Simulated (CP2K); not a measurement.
# CH5Al2N (SMILES [AlH2][CH]1[NH][AlH]1): PM6, part 2 of 2

CP2K 2026.2. Earlier steps stand in the parts before.

## (3) The triplet, same level

molecule.pdb reads:

```
HETATM    1 Al   MOL A   1      -0.881   1.367   0.147  1.00  0.00          AL
HETATM    2 C    MOL A   1       0.635   0.184   0.117  1.00  0.00           C
HETATM    3 N    MOL A   1       0.670  -0.556  -1.163  1.00  0.00           N
HETATM    4 Al   MOL A   1       0.290  -1.648   0.363  1.00  0.00          AL
HETATM    5 H    MOL A   1      -1.876   1.489  -1.164  1.00  0.00           H
HETATM    6 H    MOL A   1      -1.408   2.076   1.513  1.00  0.00           H
HETATM    7 H    MOL A   1       1.663   0.548   0.457  1.00  0.00           H
HETATM    8 H    MOL A   1       1.739  -0.778  -1.360  1.00  0.00           H
HETATM    9 H    MOL A   1      -0.744  -2.728   1.073  1.00  0.00           H
END
```

job.inp reads:

```
&global
   project job
   run_type ENERGY
   print_level MEDIUM
&end
&force_eval
   method QUICKSTEP
   &dft
      multiplicity 3
      lsd T
      &qs
         method PM6
         eps_default 1.0E-10
         &se
            &coulomb
               cutoff [angstrom] 50
               rc_range [angstrom] 0
            &end
            &exchange
               cutoff [angstrom] 50
               rc_range [angstrom] 0
            &end
         &end
      &end
      &poisson
         periodic NONE
         poisson_solver ANALYTIC
      &end
      &scf
         scf_guess ATOMIC
         eps_scf 1.0E-07
         max_scf 80
         added_mos 2
         &diagonalization
            algorithm STANDARD
         &end
         &mixing
            method DIRECT_P_MIXING
            alpha 0.4
         &end
      &end
      &print
         &moments
            periodic F
            reference COM
            max_moment 1
         &end
         &mo ON
            energies T
            occupation_numbers T
            ndigits 6
            &each
               qs_scf 0
            &end
            add_last NUMERIC
         &end
         &hirshfeld OFF
         &end
      &end
   &end
   &subsys
      &cell
         abc 19.6 20.8 18.9
         periodic NONE
      &end
      &topology
         coord_file_name molecule.pdb
         coord_file_format PDB
         conn_file_format OFF
         &center_coordinates
         &end
      &end
   &end
&end
```

The run is started by

```console
$ OMP_NUM_THREADS=1 cp2k.psmp -i job.inp -o job.out
```

The log of the run:

```text
CP2K| version string:                                       CP2K version 2026.2
 CP2K| Input file name                                                   job.inp

 GLOBAL| Basis set file name                                           BASIS_SET
 GLOBAL| Potential file name                                           POTENTIAL
 GLOBAL| Coordinate file name                                       molecule.pdb
 GLOBAL| Method name                                                        CP2K
 GLOBAL| Project name                                                        job
 GLOBAL| Run type                                                         ENERGY
 GLOBAL| FFT library                                                       FFTW3
 GLOBAL| Diagonalization library                                       ScaLAPACK
 GLOBAL| Global print level                                               MEDIUM
 GLOBAL| Total number of message passing processes                             1
 GLOBAL| Number of threads for this process                                    1
 GLOBAL| CPU model name                                                  UNKNOWN

 CELL| Volume [angstrom^3]:                                          7705.152000
 CELL| Vector a [angstrom]:      19.600     0.000     0.000   |a| =    19.600000
 CELL| Vector b [angstrom]:       0.000    20.800     0.000   |b| =    20.800000
 CELL| Vector c [angstrom]:       0.000     0.000    18.900   |c| =    18.900000
 CELL| Angle (b,c), alpha [degree]:                                    90.000000
 CELL| Angle (a,c), beta  [degree]:                                    90.000000
 CELL| Angle (a,b), gamma [degree]:                                    90.000000
 CELL| Numerically orthorhombic:                                             YES
 CELL| Periodicity                                                          NONE

                                   2008 - 2015

 SEMIEMPIRICAL|                             Coulomb Integral cutoff/taper values
 SEMIEMPIRICAL| Cutoff [a.u.]                                             94.486
 SEMIEMPIRICAL| Taper  [a.u.]                                             94.486
 SEMIEMPIRICAL| Range  [a.u.]                                              0.000

 SEMIEMPIRICAL|                            Exchange Integral cutoff/taper values
 SEMIEMPIRICAL| Cutoff [a.u.]                                             94.486
 SEMIEMPIRICAL| Taper  [a.u.]                                             94.486
 SEMIEMPIRICAL| Range  [a.u.]                                              0.000

 ATOMIC KIND INFORMATION

  1. Atomic kind: AL                                    Number of atoms:       2

     Orbital Basis Set                                          Aluminium_STO-6G

       Number of orbital shell sets:                                           3
       Number of orbital shells:                                               3
       Number of primitive Cartesian functions:                               18
       Number of Cartesian basis functions:                                   10
       Number of spherical basis functions:                                    9
       Norm type:                                                              2

     AE Potential information for                                      Aluminium
       Gaussian exponent of the core charge distribution:               1.436369
       Electronic configuration (s p d ...):                       2   1   0   0

  2. Atomic kind: C                                     Number of atoms:       1

     Orbital Basis Set                                             Carbon_STO-6G

       Number of orbital shell sets:                                           2
       Number of orbital shells:                                               2
       Number of primitive Cartesian functions:                               12
       Number of Cartesian basis functions:                                    4
       Number of spherical basis functions:                                    4
       Norm type:                                                              2

     AE Potential information for                                         Carbon
       Gaussian exponent of the core charge distribution:               3.373250
       Electronic configuration (s p d ...):                       2   2   0   0

  3. Atomic kind: N                                     Number of atoms:       1

     Orbital Basis Set                                           Nitrogen_STO-6G

       Number of orbital shell sets:                                           2
       Number of orbital shells:                                               2
       Number of primitive Cartesian functions:                               12
       Number of Cartesian basis functions:                                    4
       Number of spherical basis functions:                                    4
       Norm type:                                                              2

     AE Potential information for                                       Nitrogen
       Gaussian exponent of the core charge distribution:               3.555556
       Electronic configuration (s p d ...):                       2   3   0   0

  4. Atomic kind: H                                     Number of atoms:       5

     Orbital Basis Set                                           Hydrogen_STO-6G

       Number of orbital shell sets:                                           1
       Number of orbital shells:                                               1
       Number of primitive Cartesian functions:                                6
       Number of Cartesian basis functions:                                    1
       Number of spherical basis functions:                                    1
       Norm type:                                                              2

     AE Potential information for                                       Hydrogen
       Gaussian exponent of the core charge distribution:              12.500000
       Electronic configuration (s p d ...):                       1   0   0   0

 MOLECULE KIND INFORMATION

 All atoms are their own molecule, skipping detailed information

 TOTAL NUMBERS AND MAXIMUM NUMBERS

  Total number of            - Atomic kinds:                                   4
                             - Atoms:                                          9
                             - Shell sets:                                    15
                             - Shells:                                        15
                             - Primitive Cartesian functions:                 90
                             - Cartesian basis functions:                     33
                             - Spherical basis functions:                     31

  Maximum angular momentum of the orbital basis functions:                     2

 MODULE QUICKSTEP: ATOMIC COORDINATES IN ANGSTROM

   Atom Kind Element         X             Y             Z       Z(eff)     Mass
      1    1 AL   13      8.987500     12.093000      9.520500   3.0000  26.9815
      2    2 C     6     10.503500     10.910000      9.490500   4.0000  12.0107
      3    3 N     7     10.538500     10.170000      8.210500   5.0000  14.0067
      4    1 AL   13     10.158500      9.078000      9.736500   3.0000  26.9815
      5    4 H     1      7.992500     12.215000      8.209500   1.0000   1.0079
      6    4 H     1      8.460500     12.802000     10.886500   1.0000   1.0079
      7    4 H     1     11.531500     11.274000      9.830500   1.0000   1.0079
      8    4 H     1     11.607500      9.948000      8.013500   1.0000   1.0079
      9    4 H     1      9.124500      7.998000     10.446500   1.0000   1.0079

 SCF PARAMETERS         Density guess:                                    ATOMIC
                        --------------------------------------------------------
                        max_scf:                                              80
                        max_scf_history:                                       0
                        max_diis:                                              4
                        --------------------------------------------------------
                        eps_scf:                                        1.00E-07
                        eps_scf_history:                                0.00E+00
                        eps_diis:                                       1.00E-01
                        eps_eigval:                                     1.00E-05
                        --------------------------------------------------------
                        level_shift [a.u.]:                             0.000000
                        added MOs                                         2    2
                        --------------------------------------------------------
                        Mixing method:                           DIRECT_P_MIXING
                        --------------------------------------------------------
                        No outer SCF

 PW_GRID| Information for grid number                                          1
 PW_GRID| Cutoff [a.u.]                                                      1.0
 PW_GRID| spherical cutoff:                                                   NO
 PW_GRID|   Bounds   1             -9       8                Points:          18
 PW_GRID|   Bounds   2             -9       8                Points:          18
 PW_GRID|   Bounds   3             -9       8                Points:          18
 PW_GRID| Volume element (a.u.^3)   8.916         Volume (a.u.^3)     51996.9437
 PW_GRID| Grid span                                                    FULLSPACE

 POISSON| Solver                                                        ANALYTIC
 POISSON| Periodicity                                                       NONE

 Extrapolation method: initial_guess

 Spin 1

 Number of electrons:                                                         11
 Number of occupied orbitals:                                                 11
 Number of molecular orbitals:                                                13

 Spin 2

 Number of electrons:                                                          9
 Number of occupied orbitals:                                                  9
 Number of molecular orbitals:                                                11

 Number of orbital functions:                                                 31
 Number of independent orbital functions:                                     31

 SCF WAVEFUNCTION OPTIMIZATION

  Step     Update method      Time    Convergence         Total energy    Change
  ------------------------------------------------------------------------------
     1 P_Mix/Diag. 0.40E+00    0.0     0.42859614       -11.6164845061 -1.16E+01
     2 P_Mix/Diag. 0.40E+00    0.0     0.26238171       -13.4060909879 -1.79E+00
     3 P_Mix/Diag. 0.40E+00    0.0     0.15924274       -14.7205283021 -1.31E+00
     4 P_Mix/Diag. 0.40E+00    0.0     0.09622349       -15.5995051767 -8.79E-01
     5 DIIS/Diag.  0.63E-02    0.0     0.06111357       -16.1610429097 -5.62E-01
     6 DIIS/Diag.  0.27E-02    0.0     0.01522828       -17.0601160047 -8.99E-01
     7 DIIS/Diag.  0.47E-02    0.0     0.00497517       -17.0590938411  1.02E-03
     8 DIIS/Diag.  0.41E-02    0.0     0.02402544       -17.0594683800 -3.75E-04
     9 DIIS/Diag.  0.68E-03    0.0     0.00402377       -17.0607092804 -1.24E-03
    10 DIIS/Diag.  0.35E-03    0.0     0.00309743       -17.0607671085 -5.78E-05
    11 DIIS/Diag.  0.19E-03    0.0     0.00178508       -17.0607853754 -1.83E-05
    12 DIIS/Diag.  0.74E-04    0.0     0.00060053       -17.0607891776 -3.80E-06
    13 DIIS/Diag.  0.28E-04    0.0     0.00022710       -17.0607895753 -3.98E-07
    14 DIIS/Diag.  0.97E-05    0.0     0.00007020       -17.0607896355 -6.02E-08
    15 DIIS/Diag.  0.46E-05    0.0     0.00003099       -17.0607896431 -7.66E-09
    16 DIIS/Diag.  0.25E-05    0.0     0.00002008       -17.0607896448 -1.64E-09
    17 DIIS/Diag.  0.13E-05    0.0     0.00001321       -17.0607896452 -4.30E-10
    18 DIIS/Diag.  0.73E-06    0.0     0.00000617       -17.0607896453 -1.38E-10
    19 DIIS/Diag.  0.40E-06    0.0     0.00000242       -17.0607896454 -3.43E-11
    20 DIIS/Diag.  0.24E-06    0.0     0.00000184       -17.0607896454 -7.61E-12
    21 DIIS/Diag.  0.12E-06    0.0     0.00000073       -17.0607896454 -3.60E-12
    22 DIIS/Diag.  0.83E-07    0.0     0.00000049       -17.0607896454 -6.64E-13
    23 DIIS/Diag.  0.53E-07    0.0     0.00000089       -17.0607896454 -4.30E-13
    24 DIIS/Diag.  0.91E-07    0.0     0.00000045       -17.0607896454  3.59E-13
    25 DIIS/Diag.  0.65E-07    0.0     0.00000016       -17.0607896454 -3.55E-13
    26 DIIS/Diag.  0.55E-07    0.0     0.00000006       -17.0607896454 -1.14E-13

  *** SCF run converged in    26 steps ***

  Core-core repulsion energy [eV]:                            949.98036679358995
  Core Hamiltonian energy [eV]:                              -740.42048054713666
  Two-electron integral energy [eV]:                        -1347.61516436574402
  Electronic energy [eV]:                                   -1414.22806273000879

  Total energy [eV]:                                         -464.24769593641872

  Atomic reference energy [eV]:                               473.01330572328135
  Heat of formation [kcal/mol]:                               202.13977978120525

 MO| ALPHA EIGENVALUES AND OCCUPATION NUMBERS
 MO|
 MO|  Index      Eigenvalue [a.u.]        Eigenvalue [eV]             Occupation
 MO|      1              -1.120556             -30.491885               1.000000
 MO|      2              -0.784782             -21.355003               1.000000
 MO|      3              -0.623078             -16.954824               1.000000
 MO|      4              -0.573859             -15.615485               1.000000
 MO|      5              -0.518821             -14.117834               1.000000
 MO|      6              -0.455081             -12.383380               1.000000
 MO|      7              -0.448678             -12.209140               1.000000
 MO|      8              -0.408349             -11.111743               1.000000
 MO|      9              -0.403762             -10.986923               1.000000
 MO|     10              -0.351478              -9.564207               1.000000
 MO|     11              -0.229033              -6.232315               1.000000
 MO|     12               0.030428               0.827985               0.000000
 MO|     13               0.089336               2.430950               0.000000
 MO| Sum:                                                              11.000000
 MO| E(Fermi):           -0.229033 a.u.         -6.232315 eV
 MO| Band gap:            0.259461 a.u.          7.060300 eV

 MO| BETA EIGENVALUES AND OCCUPATION NUMBERS
 MO|
 MO|  Index      Eigenvalue [a.u.]        Eigenvalue [eV]             Occupation
 MO|      1              -1.088992             -29.632988               1.000000
 MO|      2              -0.760695             -20.699564               1.000000
 MO|      3              -0.612388             -16.663925               1.000000
 MO|      4              -0.538811             -14.661783               1.000000
 MO|      5              -0.490728             -13.353390               1.000000
 MO|      6              -0.437085             -11.893678               1.000000
 MO|      7              -0.424332             -11.546662               1.000000
 MO|      8              -0.401603             -10.928180               1.000000
 MO|      9              -0.385817             -10.498625               1.000000
 MO|     10              -0.048932              -1.331519               0.000000
 MO|     11               0.032522               0.884973               0.000000
 MO| Sum:                                                               9.000000
 MO| E(Fermi):           -0.385817 a.u.        -10.498625 eV
 MO| Band gap:            0.336885 a.u.          9.167106 eV

 POPULATION ANALYSIS

 # Atom  Element  Kind  Atomic population (alpha,beta)   Net charge  Spin moment
      1     AL       1           1.322568     1.268143     0.409289     0.054425
      4     AL       1           1.823418     0.976063     0.200519     0.847355
      2     C        2           2.350092     2.051799    -0.401891     0.298292
      3     N        3           2.992703     2.331659    -0.324362     0.661044
      5     H        4           0.545972     0.533653    -0.079626     0.012319
      6     H        4           0.546567     0.543626    -0.090193     0.002941
      7     H        4           0.417893     0.426836     0.155272    -0.008943
      8     H        4           0.378273     0.413730     0.207998    -0.035457
      9     H        4           0.622514     0.454491    -0.077005     0.168023
 # Total charge and spin        11.000000     9.000000    -0.000000

 SE_DIPOLE| Dipole type                                             non-periodic
 SE_DIPOLE| Moment [a.u.]          -0.60280072      -0.57154568      -0.07384380
 SE_DIPOLE| Moment [Debye]         -1.53216645      -1.45272407      -0.18769219
 SE_DIPOLE| Derivative [a.u.]       0.00000000       0.00000000       0.00000000

 ENERGY| Total FORCE_EVAL ( QS ) energy [hartree]            -17.060789645380829

 MEMORY| Estimated peak process memory [MiB]                                 139

 -------------------------------------------------------------------------------
 ----                             MULTIGRID INFO                            ----
 -------------------------------------------------------------------------------
 total grid count     :          2352              cutoff [a.u.]            1.00

 -------------------------------------------------------------------------------
 -                                                                             -
 -                                T I M I N G                                  -
 -                                                                             -
 -------------------------------------------------------------------------------
 SUBROUTINE                       CALLS  ASD         SELF TIME        TOTAL TIME
                                MAXIMUM       AVERAGE  MAXIMUM  AVERAGE  MAXIMUM
 CP2K                                 1  1.0    0.004    0.004    0.122    0.122
 qs_energies                          1  2.0    0.000    0.000    0.108    0.108
 scf_env_do_scf                       1  3.0    0.000    0.000    0.105    0.105
 scf_env_do_scf_inner_loop           26  4.0    0.002    0.002    0.105    0.105
 qs_scf_new_mos                      26  5.0    0.000    0.000    0.072    0.072
 calculate_dm_sparse                 52  6.0    0.000    0.000    0.042    0.042
 cp_dbcsr_plus_fm_fm_t               52  7.0    0.001    0.001    0.042    0.042
 dbcsr_multiply_generic              52  8.0    0.002    0.002    0.031    0.031
 qs_ks_update_qs_env                 26  5.0    0.000    0.000    0.028    0.028
 rebuild_ks_matrix                   26  6.0    0.000    0.000    0.027    0.027
 build_se_fock_matrix                26  7.0    0.001    0.001    0.027    0.027
 build_fock_matrix_coulomb           26  8.0    0.006    0.006    0.017    0.017
 make_m2s                           104  9.0    0.001    0.001    0.016    0.016
 eigensolver_simple                  52  6.0    0.002    0.002    0.011    0.011
 dbcsr_finalize                     903 10.3    0.003    0.003    0.010    0.010
 -------------------------------------------------------------------------------

 -------------------------------------------------------------------------------
```

It took 0.55 s on 1 thread of Arm Neoverse N1, shared host; peak memory 0.14 GiB.

## (4) Results

This closing draws on all 2 parts.

Level: PM6.

```
                                        quantity           value
                           singlet: total energy    -17.10959 Eh
                          singlet: dipole moment          4.53 D
                            singlet: HOMO energy        -7.68 eV
                            singlet: LUMO energy         0.02 eV
                          singlet: HOMO–LUMO gap         7.69 eV
                      singlet: heat of formation  171.5 kcal/mol
                           triplet: total energy    -17.06079 Eh
                          triplet: dipole moment          2.12 D
     triplet: HOMO energy (highest over α and β)        -6.23 eV
      triplet: LUMO energy (lowest over α and β)        -1.33 eV
                      triplet: heat of formation  202.1 kcal/mol
vertical energy of the triplet above the singlet        1.328 eV
```

In words: At this shape the triplet lies 1.33 eV (31 kcal/mol) above the singlet.
